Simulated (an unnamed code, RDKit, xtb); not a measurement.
# C4H10BNS: ranking a sample of isomers

A sample of isomers of C4H10BNS is drawn. Aim: find which of them has the lowest free energy at 298.15 K, then its properties. The sample is small against all isomers, and the most stable one of this formula need not be in it.

The funnel: GFN2-xTB relaxations, single points with a density functional, relaxations at B3LYP/def2-SVP, harmonic vibrations (at GFN2-xTB), and a last energy at a higher level. All values are calculated.

### Step 1. Drawing up candidates

Isomers were taken from a list of plausible structures; this is a sample, not all of them. That gives 13 candidates.

```csv
label,SMILES,spin
c010,CC#[N+][BH2-]SCC,singlet
c102,NB1CCCCS1,singlet
c349,CB(C)NC(C)=S,singlet
c602,C=C(BNC)SC,singlet
c667,[BH3-][S@+](C)[C@@H](C)C#N,singlet
c698,[NH3+][BH2-]C1CC(=S)C1,singlet
c703,C=CCCSBN,singlet
c738,[BH3-][N+]#CCSCC,singlet
c768,C=CCB(N)SC,singlet
c787,CC#[N+][B@H-](C)SC,singlet
c812,CSBNC1CC1,singlet
c813,CSCC#C[BH2-][NH3+],singlet
c828,NB[C@@H]1CCSC1,singlet
```

Candidates are built by distance geometry, with a force field where one applies, in up to four conformers (letters a to d).

### Step 2. Cheap relaxation of all starts

All 41 starts are relaxed the same way. One of them, c667a (taken from a list of plausible isomers, embedded by distance geometry and UFF), in full:

start.xyz reads:

```xyz
17
c667a
C      1.081243     0.114167    -1.280661
C      0.423598    -1.855094     0.846299
C     -0.977618    -2.052754     0.201565
C      1.358985    -2.882104     0.378476
B      0.029701     1.085046     1.331560
N      2.123769    -3.666534    -0.056717
S      0.994520    -0.226491     0.486900
H     -0.219875     0.748168     2.468573
H      0.632799     2.104013     1.329915
H     -0.994248     1.228888     0.732606
H      0.076351     0.114070    -1.677439
H      1.577024     1.100998    -1.469753
H      1.637991    -0.742829    -1.744864
H      0.357063    -1.967564     1.969204
H     -1.352528    -3.095616     0.520274
H     -0.871442    -2.036680    -0.892398
H     -1.676275    -1.340866     0.575830
```

Run with:

```bash
$ xtb start.xyz --gfn 2 --opt
```

The program printed, shortened:

```text
* xtb version 6.7.1
[...]
          :  # basis functions                  44          :
[...]
          :  # electrons                        40          :
[...]
          :  Hamiltonian                  GFN2-xTB          :
[...]
          :  net charge                          0          :
          :  unpaired electrons                  0          :
[...]
   *** convergence criteria satisfied after 13 iterations ***
[...]
   *** GEOMETRY OPTIMIZATION CONVERGED AFTER 18 ITERATIONS ***
[...]
   *** convergence criteria satisfied after 3 iterations ***
[...]
         ::                     SUMMARY                     ::
         :::::::::::::::::::::::::::::::::::::::::::::::::::::
         :: total energy             -21.017913397012 Eh    ::
         :: gradient norm              0.000455505672 Eh/a0 ::
         :: HOMO-LUMO gap              3.728070408447 eV    ::
         ::.................................................::
         :: SCC energy               -21.325923836638 Eh    ::
         :: -> isotropic ES            0.044896584704 Eh    ::
         :: -> anisotropic ES          0.005579003674 Eh    ::
         :: -> anisotropic XC          0.024608758801 Eh    ::
         :: -> dispersion             -0.013835726966 Eh    ::
         :: repulsion energy           0.308010439626 Eh    ::
         :: add. restraining           0.000000000000 Eh    ::
         :: total charge              -0.000000000000 e     ::
         :::::::::::::::::::::::::::::::::::::::::::::::::::::
[...]
        20        2.0000           -0.3942739             -10.7287 (HOMO)
        21                         -0.2572698              -7.0007 (LUMO)
[...]
     #   Z          covCN         q      C6AA      α(0)
     1   6          3.744    -0.084    22.179     6.718
     2   6          3.842     0.013    20.324     6.413
     3   6          3.771    -0.103    22.509     6.761
     4   6          1.976     0.111    28.322     8.594
     5   5          3.674     0.190    19.285     7.124
     6   7          0.911    -0.215    25.700     7.332
     7  16          2.897     0.065   138.429    19.802
     8   1          0.933    -0.157     8.075     4.443
     9   1          0.933    -0.150     7.700     4.339
    10   1          0.933    -0.169     8.746     4.624
    11   1          0.925     0.076     2.021     2.223
    12   1          0.925     0.078     1.999     2.211
    13   1          0.925     0.072     2.062     2.246
    14   1          0.924     0.087     1.911     2.162
[...]
     #   Z sym  total        # sym  WBO       # sym  WBO       # sym  WBO
 ---------------------------------------------------------------------------
     1   6      3.971 --     7      0.998    13      0.979    11      0.977
                            12      0.975
     2   6      3.981 --     4      1.054     3      0.991    14      0.932
                             7      0.905
     3   6      3.986 --     2      0.991    16      0.984    15      0.975
                            17      0.973
     4   6      3.949 --     6      2.840     2      1.054
     5   5      3.455 --    10      0.954     8      0.950     9      0.939
                             7      0.572
     6   7      3.006 --     4      2.840
     7  16      2.652 --     1      0.998     2      0.905     5      0.572
     8   1      0.975 --     5      0.950
     9   1      0.974 --     5      0.939
[...]
molecular dipole:
                 x           y           z       tot (Debye)
 q only:       -0.011      -0.571      -0.583
   full:       -0.394      -0.319      -0.527       1.859
molecular quadrupole (traceless):
[...]
          | TOTAL ENERGY              -21.017913397012 Eh   |
          | GRADIENT NORM               0.000455505672 Eh/α |
          | HOMO-LUMO GAP               3.728070408447 eV   |
           -------------------------------------------------
[...]
```

### Step 3. Distinct minima at GFN2-xTB

41 of the 41 relaxations converged; 2 ended on a minimum already found. 39 distinct structures remain, the lowest 22 here:

```csv
label,start,SMILES after,spin,energy (kcal/mol)
c102b,drawn,NB1CCCCS1,singlet,0.0
c102d,drawn,NB1CCCCS1,singlet,1.7
c828c,drawn,NB[C@@H]1CCSC1,singlet,13.6
c828b,drawn,NB[C@@H]1CCSC1,singlet,13.9
c828a,drawn,NB[C@@H]1CCSC1,singlet,14.0
c828d,drawn,NB[C@@H]1CCSC1,singlet,15.3
c812d,drawn,CSBNC1CC1,singlet,18.3
c812a,drawn,CSBNC1CC1,singlet,18.5
c812c,drawn,CSBNC1CC1,singlet,18.7
c812b,drawn,CSBNC1CC1,singlet,18.7
c349b,drawn,CB(C)NC(C)=S,singlet,19.1
c349a,drawn,CB(C)NC(C)=S,singlet,19.3
c349c,drawn,CB(C)NC(C)=S,singlet,19.9
c703b,drawn,C=CCCSBN,singlet,24.3
c703c,drawn,C=CCCSBN,singlet,24.6
c703a,drawn,C=CCCSBN,singlet,25.2
c703d,drawn,C=CCCSBN,singlet,25.8
c768c,drawn,C=CCB(N)SC,singlet,30.6
c768d,drawn,C=CCB(N)SC,singlet,31.2
c768a,drawn,C=CCB(N)SC,singlet,31.3
c768b,drawn,C=CCB(N)SC,singlet,31.5
c010b,drawn,CC#[N+][BH2-]SCC,singlet,36.7
```

### Step 4. Screening with a density functional

A choice of the minima (the low ones first, few conformers of a pattern, up to a cap) and the lowest that fell apart get a single point at r2SCAN-D4/def2-SVP on the tight-binding geometry, and one at HF/STO-3G for comparison. The lowest singlets are also tried as triplets at the same geometry (label ending in t). Within 30 kcal/mol but not screened, among others: c828a, c828d, c812c, c812b, c349c, c703a, c703d. The first, c102b:

input.yaml reads:

```yaml
crystal:
  periodic: [false, false, false]
  atoms:
    - {symbol: C, position_ang: [-0.988170, -0.979757, 0.321727]}
    - {symbol: C, position_ang: [-0.477706, -0.001887, -0.740201]}
    - {symbol: C, position_ang: [0.855074, -0.462154, -1.326462]}
    - {symbol: C, position_ang: [1.998926, -0.265936, -0.349632]}
    - {symbol: B, position_ang: [0.076017, -1.419369, 1.422320]}
    - {symbol: N, position_ang: [-0.353167, -2.020353, 2.600214]}
    - {symbol: S, position_ang: [1.861061, -1.269350, 1.181860]}
    - {symbol: H, position_ang: [0.277644, -2.353455, 3.309407]}
    - {symbol: H, position_ang: [-1.319509, -2.184714, 2.822633]}
    - {symbol: H, position_ang: [-1.873973, -0.552650, 0.799215]}
    - {symbol: H, position_ang: [-1.332502, -1.886418, -0.187989]}
    - {symbol: H, position_ang: [-1.215379, 0.090093, -1.541498]}
    - {symbol: H, position_ang: [-0.347738, 0.988811, -0.296625]}
    - {symbol: H, position_ang: [0.788950, -1.515587, -1.608630]}
    - {symbol: H, position_ang: [1.081027, 0.115201, -2.227486]}
    - {symbol: H, position_ang: [2.064008, 0.777400, -0.036779]}
    - {symbol: H, position_ang: [2.949900, -0.558516, -0.794355]}
basis:
  gaussian: {orbitals: def2-SVP}
hamiltonian: {xc: r2scan, dispersion: d4}
scf: {lower_state_search: "off"}
```

Run with:

```bash
$ dft run input.yaml --threads 4 --pin off --max-ram 7830MiB --events-out events.jsonl --progress --plain --runs-dir runs
```

The program printed, shortened:

```text
Warning: RAYON_NUM_THREADS=4 ignored (pool sized by the plan → 4); use --threads N
Functional definition: r2SCAN
  name "r2SCAN"
[...]
1743 factors; their error is unknown
[...]
mean field -17302.61729086 eV, -635.8594573039 hartree, gradient 6.6e-6 eV, S^2 0.000000; 0 other end points of the search recorded, 0 dependent functions left out
reference -17302.61730238 eV, -635.8594577273 hartree; 31, 31 occupied and 121, 121 virtual orbitals, 1743 factors
Total energy: -17302.73438411 eV, -635.8637604016 hartree
Checks for a lower state left out: stability, starts, cluster_reference, orbital_swaps, neighbouring_geometries, increment
```

Wall time 2.3 s (4 threads of Arm Neoverse V1, shared host); peak memory 0.21 GiB.

Relative energies in kcal/mol, each column from its lowest structure that stays in one piece:

```csv
label,SMILES,spin,GFN2-xTB,HF/STO-3G,r2SCAN-D4/def2-SVP
c102b,NB1CCCCS1,singlet,0.0,0.0,0.0
c102d,NB1CCCCS1,singlet,1.7,2.3,2.6
c349b,CB(C)NC(C)=S,singlet,19.1,55.7,21.6
c349a,CB(C)NC(C)=S,singlet,19.3,56.4,22.5
c828c,NB[C@@H]1CCSC1,singlet,13.6,27.3,29.0
c828b,NB[C@@H]1CCSC1,singlet,13.9,26.3,30.6
c703c,C=CCCSBN,singlet,24.6,57.1,33.5
c703b,C=CCCSBN,singlet,24.3,56.2,33.7
c812d,CSBNC1CC1,singlet,18.3,50.3,41.5
c812a,CSBNC1CC1,singlet,18.5,50.5,42.3
c349bt,CB(C)NC(C)=S,triplet,–,–,82.2
c102bt,NB1CCCCS1,triplet,–,–,124.5
```

Measured from c102b, GFN2-xTB misplaces c812a by 24 kcal/mol against r2SCAN-D4/def2-SVP, so minima dropped on its energies alone could hide the lowest isomer.

### Step 5. Third filter: density-functional geometries

3 candidates are relaxed at B3LYP/def2-SVP (chosen among the lowest in one piece, one conformer a pattern). The first, c102b:

input.yaml, as its differences from that of step 4:

```diff
@@ -21,4 +21,9 @@
 basis:
-  gaussian: {orbitals: def2-SVP}
-hamiltonian: {xc: r2scan, dispersion: d4}
-scf: {lower_state_search: "off"}
+  gaussian:
+    orbitals: def2-SVP
+relax:
+  f_tol: 0.006
+hamiltonian:
+  xc: {name: B3LYP}
+scf:
+  lower_state_search: "off"
```

Run with:

```bash
$ dft run input.yaml --threads 4 --pin off --max-ram 7830MiB --events-out events.jsonl --progress --plain --runs-dir runs
```

The program printed, shortened:

```text
Warning: RAYON_NUM_THREADS=4 ignored (pool sized by the plan → 4); use --threads N
[...]
Functional definition: B3LYP
  name "B3LYP"
[...]
1716 factors; integrals over basis functions are off by at most 5.1e-4 eV
[...]
mean field -17307.83992922 eV, -636.0513857236 hartree, gradient 6.8e-6 eV, S^2 0.000000; 0 other end points of the search recorded, 0 dependent functions left out
[...]
reference -17307.84019761 eV, -636.0513955866 hartree; 31, 31 occupied and 121, 121 virtual orbitals, 1716 factors
relax step   1: F+E_penalty+E_count = -17307.83992922 eV  Δ(F+E_penalty+E_count) = +0.000e0 eV  max|allowed force component| = 5.041e-1 eV/Å  Δτ_max = 0.0000 Å  (15 SCF iters, accepted)
[...]
relax step   3: F+E_penalty+E_count = -17307.90109500 eV  Δ(F+E_penalty+E_count) = -6.399e-3 eV  max|allowed force component| = 1.095e-1 eV/Å  Δτ_max = 0.0351 Å  (20 SCF iters, accepted)
[...]
Atom 8 at    -1.351906    -2.158259     2.856319 Å, force    -0.001497     0.000467    -0.000653 eV/Å
Atom 9 at    -1.907878    -0.619526     0.801235 Å, force     0.000864    -0.000552    -0.000939 eV/Å
Atom 10 at    -1.293053    -1.943747    -0.177717 Å, force     0.000231     0.000329     0.000134 eV/Å
Atom 11 at    -1.236395     0.077621    -1.549221 Å, force    -0.000185    -0.000141    -0.000024 eV/Å
Atom 12 at    -0.397698     0.996103    -0.300152 Å, force     0.000400     0.000473     0.000480 eV/Å
Atom 13 at     0.808056    -1.448974    -1.725259 Å, force    -0.000025    -0.001033    -0.000608 eV/Å
Atom 14 at     1.087635     0.230093    -2.210586 Å, force    -0.000144     0.000339     0.000400 eV/Å
Atom 15 at     2.157033     0.759820    -0.058035 Å, force    -0.000057     0.000364     0.000747 eV/Å
Atom 16 at     2.964556    -0.619008    -0.825083 Å, force    -0.000174     0.000228     0.000886 eV/Å
Dipole moment:    -0.300199    -0.009501     0.042394 e Å
Checks for a lower state left out: stability, starts, cluster_reference, orbital_swaps, neighbouring_geometries, increment
```

Wall time 26 s (4 threads of Arm Neoverse V1, shared host); peak memory 0.42 GiB.

Energy change by step (eV): 0.0000, -0.0548, -0.0612, -0.0619, -0.0621, -0.0622, -0.0623, -0.0485, -0.0623.

After the run. Some bond lengths: C1–C2 1.537 Å, C2–C3 1.533 Å, C3–C4 1.526 Å, C1–B5 1.588 Å, B5–N6 1.406 Å, C4–S7 1.849 Å, B5–S7 1.833 Å, N6–H8 1.013 Å, N6–H9 1.013 Å, C1–H10 1.106 Å, C1–H11 1.109 Å, C2–H12 1.104 Å, C2–H13 1.106 Å, C3–H14 1.105 Å, C3–H15 1.105 Å, C4–H16 1.102 Å. Some angles: C1–C2–C3 112.9°, C2–C1–B5 116.5°, C2–C3–C4 113.5°, C3–C4–S7 115.4°, C1–B5–N6 120.7°, C1–B5–S7 122.2°, N6–B5–S7 117.0°, C4–S7–B5 103.8°, C1–C2–H12 110.1°, C1–C2–H13 109.8°.

### Step 6. After refinement

```csv
label,spin,r2SCAN-D4/def2-SVP (kcal/mol),"B3LYP/def2-SVP, relaxed (kcal/mol)",time
c102b,singlet,0.0,0.0,26 s
c349b,singlet,21.6,18.0,36 s
c828c,singlet,29.0,27.9,29 s
```

c102b: Some bond lengths: C1–C2 1.537 Å, C2–C3 1.533 Å, C3–C4 1.526 Å, C1–B5 1.588 Å, B5–N6 1.406 Å, C4–S7 1.849 Å, B5–S7 1.833 Å, N6–H8 1.013 Å, N6–H9 1.013 Å, C1–H10 1.106 Å, C1–H11 1.109 Å, C2–H12 1.104 Å, C2–H13 1.106 Å, C3–H14 1.105 Å, C3–H15 1.105 Å, C4–H16 1.102 Å. Some angles: C1–C2–C3 112.9°, C2–C1–B5 116.5°, C2–C3–C4 113.5°, C3–C4–S7 115.4°, C1–B5–N6 120.7°, C1–B5–S7 122.2°, N6–B5–S7 117.0°, C4–S7–B5 103.8°, C1–C2–H12 110.1°, C1–C2–H13 109.8°.

c349b: Bond lengths: C3–C4 1.506 Å, C1–B5 1.582 Å, C2–B5 1.583 Å, C3–N6 1.382 Å, B5–N6 1.442 Å, C3–S7 1.652 Å, C1–H8 1.106 Å, C1–H9 1.105 Å, C1–H10 1.102 Å, C2–H11 1.103 Å, C2–H12 1.103 Å, C2–H13 1.101 Å, N6–H14 1.020 Å, C4–H15 1.101 Å, C4–H16 1.095 Å, C4–H17 1.101 Å. Some angles: C4–C3–N6 118.4°, C4–C3–S7 121.6°, N6–C3–S7 120.0°, C1–B5–C2 119.4°, C1–B5–N6 116.0°, C2–B5–N6 124.6°, C3–N6–B5 136.2°, C3–C4–H15 111.0°, C3–C4–H16 109.5°, C3–C4–H17 111.0°.

c828c: Some bond lengths: C1–C2 1.550 Å, C2–C3 1.535 Å, C1–C4 1.539 Å, C1–B5 1.598 Å, B5–N6 1.392 Å, C3–S7 1.853 Å, C4–S7 1.852 Å, N6–H8 1.019 Å, N6–H9 1.013 Å, B5–H10 1.213 Å, C1–H11 1.105 Å, C2–H12 1.104 Å, C2–H13 1.103 Å, C3–H14 1.101 Å, C3–H15 1.100 Å, C4–H16 1.102 Å. Some angles: C1–C2–C3 107.5°, C2–C1–C4 104.6°, C2–C1–B5 110.9°, C4–C1–B5 115.6°, C2–C3–S7 106.6°, C1–C4–S7 106.5°, C1–B5–N6 122.2°, C3–S7–C4 93.4°, C1–C2–H12 109.7°, C1–C2–H13 112.5°.

### Step 7. Harmonic analysis of the finalists

The lowest few in one piece go on as finalists. In this search the thermal terms come from GFN2-xTB at its own nearest minimum. The first, c102b:

start.xyz reads:

```xyz
17
c102b
C     -0.987302    -1.003778     0.324529
C     -0.490828    -0.013847    -0.740836
C      0.861442    -0.414099    -1.342011
C      2.022794    -0.291791    -0.359748
B      0.059408    -1.427848     1.441355
N     -0.372674    -2.000311     2.650487
S      1.869149    -1.301012     1.181332
H      0.252123    -2.320077     3.381112
H     -1.351906    -2.158259     2.856319
H     -1.907878    -0.619526     0.801235
H     -1.293053    -1.943747    -0.177717
H     -1.236395     0.077621    -1.549221
H     -0.397698     0.996103    -0.300152
H      0.808056    -1.448974    -1.725259
H      1.087635     0.230093    -2.210586
H      2.157033     0.759820    -0.058035
H      2.964556    -0.619008    -0.825083
```

Run with:

```bash
$ xtb start.xyz --gfn 2 --ohess tight
```

The program printed, shortened:

```text
* xtb version 6.7.1
[...]
          :  # basis functions                  44          :
[...]
          :  # electrons                        40          :
[...]
          :  Hamiltonian                  GFN2-xTB          :
[...]
          :  net charge                          0          :
          :  unpaired electrons                  0          :
[...]
   *** convergence criteria satisfied after 13 iterations ***
[...]
   *** GEOMETRY OPTIMIZATION CONVERGED AFTER 11 ITERATIONS ***
[...]
   *** convergence criteria satisfied after 3 iterations ***
[...]
         ::                     SUMMARY                     ::
         :::::::::::::::::::::::::::::::::::::::::::::::::::::
         :: total energy             -21.116800541028 Eh    ::
         :: gradient norm              0.000177116635 Eh/a0 ::
         :: HOMO-LUMO gap              4.712719919167 eV    ::
         ::.................................................::
         :: SCC energy               -21.377903968791 Eh    ::
         :: -> isotropic ES            0.039548340320 Eh    ::
         :: -> anisotropic ES          0.004032141443 Eh    ::
         :: -> anisotropic XC          0.010928551700 Eh    ::
         :: -> dispersion             -0.012229448972 Eh    ::
         :: repulsion energy           0.261103427763 Eh    ::
         :: add. restraining           0.000000000000 Eh    ::
         :: total charge              -0.000000000000 e     ::
         :::::::::::::::::::::::::::::::::::::::::::::::::::::
[...]
        20        2.0000           -0.3496144              -9.5135 (HOMO)
        21                         -0.1764249              -4.8008 (LUMO)
[...]
molecular dipole:
                 x           y           z       tot (Debye)
 q only:       -0.583      -0.064       0.135
   full:       -0.941       0.035      -0.025       2.394
molecular quadrupole (traceless):
[...]
          | TOTAL ENERGY              -21.116800541033 Eh   |
          | TOTAL ENTHALPY            -20.965101329129 Eh   |
          | TOTAL FREE ENERGY         -21.005839718266 Eh   |
          | GRADIENT NORM               0.000177142969 Eh/α |
[...]
```

### Step 8. Thermal terms of the finalists

As xtb prints them, at 298.15 K, with its own treatment of low modes:

```csv
label,SMILES,spin,lowest mode (cm⁻¹),zero-point (kcal/mol),G − E (kcal/mol)
c102b,NB1CCCCS1,singlet,69,89.7,69.6
c349b,CB(C)NC(C)=S,singlet,40,86.9,64.9
c828c,NB[C@@H]1CCSC1,singlet,84,88.5,68.3
```

### Step 9. The final energy

Each finalist gets a single point at CCSD(T)/def2-SVP + MP2/def2-TZVPP - MP2/def2-SVP.

c102b, CCSD(T)/def2-SVP:

input.yaml reads:

```yaml
crystal:
  periodic: [false, false, false]
  atoms:
    - {symbol: C, position_ang: [-0.987302, -1.003778, 0.324529]}
    - {symbol: C, position_ang: [-0.490828, -0.013847, -0.740836]}
    - {symbol: C, position_ang: [0.861442, -0.414099, -1.342011]}
    - {symbol: C, position_ang: [2.022794, -0.291791, -0.359748]}
    - {symbol: B, position_ang: [0.059408, -1.427848, 1.441355]}
    - {symbol: "N", position_ang: [-0.372674, -2.000311, 2.650487]}
    - {symbol: S, position_ang: [1.869149, -1.301012, 1.181332]}
    - {symbol: H, position_ang: [0.252123, -2.320077, 3.381112]}
    - {symbol: H, position_ang: [-1.351906, -2.158259, 2.856319]}
    - {symbol: H, position_ang: [-1.907878, -0.619526, 0.801235]}
    - {symbol: H, position_ang: [-1.293053, -1.943747, -0.177717]}
    - {symbol: H, position_ang: [-1.236395, 0.077621, -1.549221]}
    - {symbol: H, position_ang: [-0.397698, 0.996103, -0.300152]}
    - {symbol: H, position_ang: [0.808056, -1.448974, -1.725259]}
    - {symbol: H, position_ang: [1.087635, 0.230093, -2.210586]}
    - {symbol: H, position_ang: [2.157033, 0.759820, -0.058035]}
    - {symbol: H, position_ang: [2.964556, -0.619008, -0.825083]}
basis:
  gaussian: {orbitals: def2-SVP}
correlation: {method: ccsd_t, frozen_orbitals: {B: 1, C: 1, "N": 1, S: 5, H: 0}}
```

Run with:

```bash
$ dft run input.yaml --threads 4 --pin off --max-ram 7830MiB --events-out events.jsonl --progress --plain --runs-dir runs
```

The program printed, shortened:

```text
Warning: RAYON_NUM_THREADS=4 ignored (pool sized by the plan → 4); use --threads N
Functional definition: HF
  name "HF"
[...]
1554 factors; integrals over basis functions are off by at most 1.3e-3 eV
[...]
mean field -17245.27617857 eV, -633.7522102944 hartree, gradient 1.0e-6 eV, S^2 0.000000; 0 other end points of the search recorded, 0 dependent functions left out
11 core orbitals not correlated: weight in the atoms' cores, before any rotation towards them, 1.000 or more for the frozen orbitals, at most 0.000 for the correlated occupied ones
reference -17245.27617857 eV, -633.7522102944 hartree; 20, 20 occupied and 121, 121 virtual orbitals, 1554 factors
second order -25.74966127 eV of doubles, -0.00000000 eV of singles
cycle   1  -27.00381840 eV  change    -1.3e0 eV  update   1.1e-1
[...]
cycle   8  -27.80043125 eV  change    1.6e-5 eV  update   4.6e-5
perturbative correction -0.91377031 eV, -0.0335804394 hartree
Total energy: -17273.99038012 eV, -634.8074377384 hartree
```

It took 35 s on 4 threads of Arm Neoverse V1, shared host; peak memory 1.4 GiB.

(Continued in part 2 of 2.)
